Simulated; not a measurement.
# PaCl3 (ReO3 type): other levels of theory at one geometry

The task here is to estimate one member of a computed series from the others.

Program: an electronic-structure code. Level of theory: DFT at several levels, plane waves, PAW. These are calculated values, not measurements.

2 further runs of the same task are left out: 2 that didn't finish.

## Starting point

It takes space group Pm-3m (No. 221, cubic). Conventional cell: a = 5.616 Å, b = 5.616 Å, c = 5.616 Å, α = 90.00°, β = 90.00°, γ = 90.00°. Pa (site symmetry m-3m) is surrounded by 6 Cl at 2.81 Å. Cl (site symmetry 4/mmm) is surrounded by 2 Pa at 2.81 Å.

Structure file:

```cif
data_structure
_symmetry_space_group_name_H-M 'Pm-3m'
_symmetry_Int_Tables_number 221
_cell_length_a 5.6162
_cell_length_b 5.6162
_cell_length_c 5.6162
_cell_angle_alpha 90.000
_cell_angle_beta 90.000
_cell_angle_gamma 90.000
_cell_volume 177.14
loop_
_atom_site_label
_atom_site_type_symbol
_atom_site_symmetry_multiplicity
_atom_site_Wyckoff_symbol
_atom_site_fract_x
_atom_site_fract_y
_atom_site_fract_z
_atom_site_occupancy
Pa1 Pa 1 a 0.00000 0.00000 0.00000 1
Cl1 Cl 3 d 0.50000 0.00000 0.00000 1
```

This cell comes from an earlier session at PBE+U (U_eff = 3 eV on Pa 5f): 44.286 Å³/atom at 0.00 GPa, on a 4×4×4 mesh, mesh gap 1.03 eV, moments in the atoms' spheres Pa 1.74 μB.

Levels to run: PBE+U with U = 7 eV on Pa 5f; PBE+U with U = 5 eV on Pa 5f; PBE+U with U = 6 eV on Pa 5f. Hardware: 2 threads of an x86-64 CPU, shared host.

Set-up of the first run:

input.yaml reads:

```yaml
crystal:
  lattice:
    - [5.6161964164, 0.0, 0.0]
    - [0.0, 5.6161964164, 0.0]
    - [0.0, 0.0, 5.6161964164]
  atoms:
    - { symbol: Pa, position: [0.0, 0.0, 0.0], spin: 1.91 }
    - { symbol: Cl, position: [0.5, 0.0, 0.0] }
    - { symbol: Cl, position: [0.0, 0.0, 0.5] }
    - { symbol: Cl, position: [0.0, 0.5, 0.0] }
  symmetry: { detect: false }
basis:
  ecutwfc: 420
  ecutrho_ratio: 4
kpoints:
  mp_grid: { grid: [4, 4, 4] }
hamiltonian:
  xc: pbe
  hubbard: { sites: [{ species: Pa, l: f, u_eff: 7.0 }] }
scf:
  occupations: { method: gaussian, width: 0.05 }
  lower_state_search: "off"
output:
  forces: true
  stress: true
  eigenvalues: true
  populations: true
  hubbard: { sites: [{ species: Pa, l: f }] }
  dos: { projected: true, de: 0.02 }
magnetization:
  spin_polarized: true
checkpoint:
  read: start.run
  write: ck
  compress: false
  write_wavefunctions: false
  write_every: 100000
```

start.run holds the state of a PBE+U run on this cell.

Steps of the session up to this table: PBE+U with U = 7 eV on Pa 5f; PBE+U with U = 5 eV on Pa 5f; PBE+U with U = 6 eV on Pa 5f.

One table of the session follows, with a row left open; its other results are not shown here.

| level | gap on the mesh (eV) | pressure (GPa) |
| --- | --- | --- |
| PBE+U with U = 3 eV on Pa 5f | 1.03 | 0.0 |
| PBE+U with U = 5 eV on Pa 5f | 1.93 | 0.5 |
| PBE+U with U = 6 eV on Pa 5f | 2.35 | 0.7 |
| PBE+U with U = 7 eV on Pa 5f | ? | ? |

Q: Estimate the row for PBE+U with U = 7 eV on Pa 5f from the others.

The run gave: gap on the mesh (eV): 2.73; pressure (GPa): 0.9. In the column «gap on the mesh (eV)» it is the highest.

The pressure runs from 0.0 GPa (PBE+U with U = 3 eV on Pa 5f) to 0.9 GPa (PBE+U with U = 7 eV on Pa 5f); a negative pressure means that level wants a smaller cell, a positive one a larger cell. The gap is widest with PBE+U with U = 7 eV on Pa 5f (2.73 eV) and narrowest with PBE+U with U = 3 eV on Pa 5f (1.03 eV). Runs that start from the base's state can stay on it, so another U may have a lower state that wasn't reached. Total energies of different levels have different zeros and can't be compared.

To keep in mind: Warnings in the runs' records: stability check not made.

Run times: 3 of the runs behind this (PBE+U single point; inputs of 4 atoms) took 29 to 35 s of wall time each, on 2 threads (processor not recorded). The program was a development build.
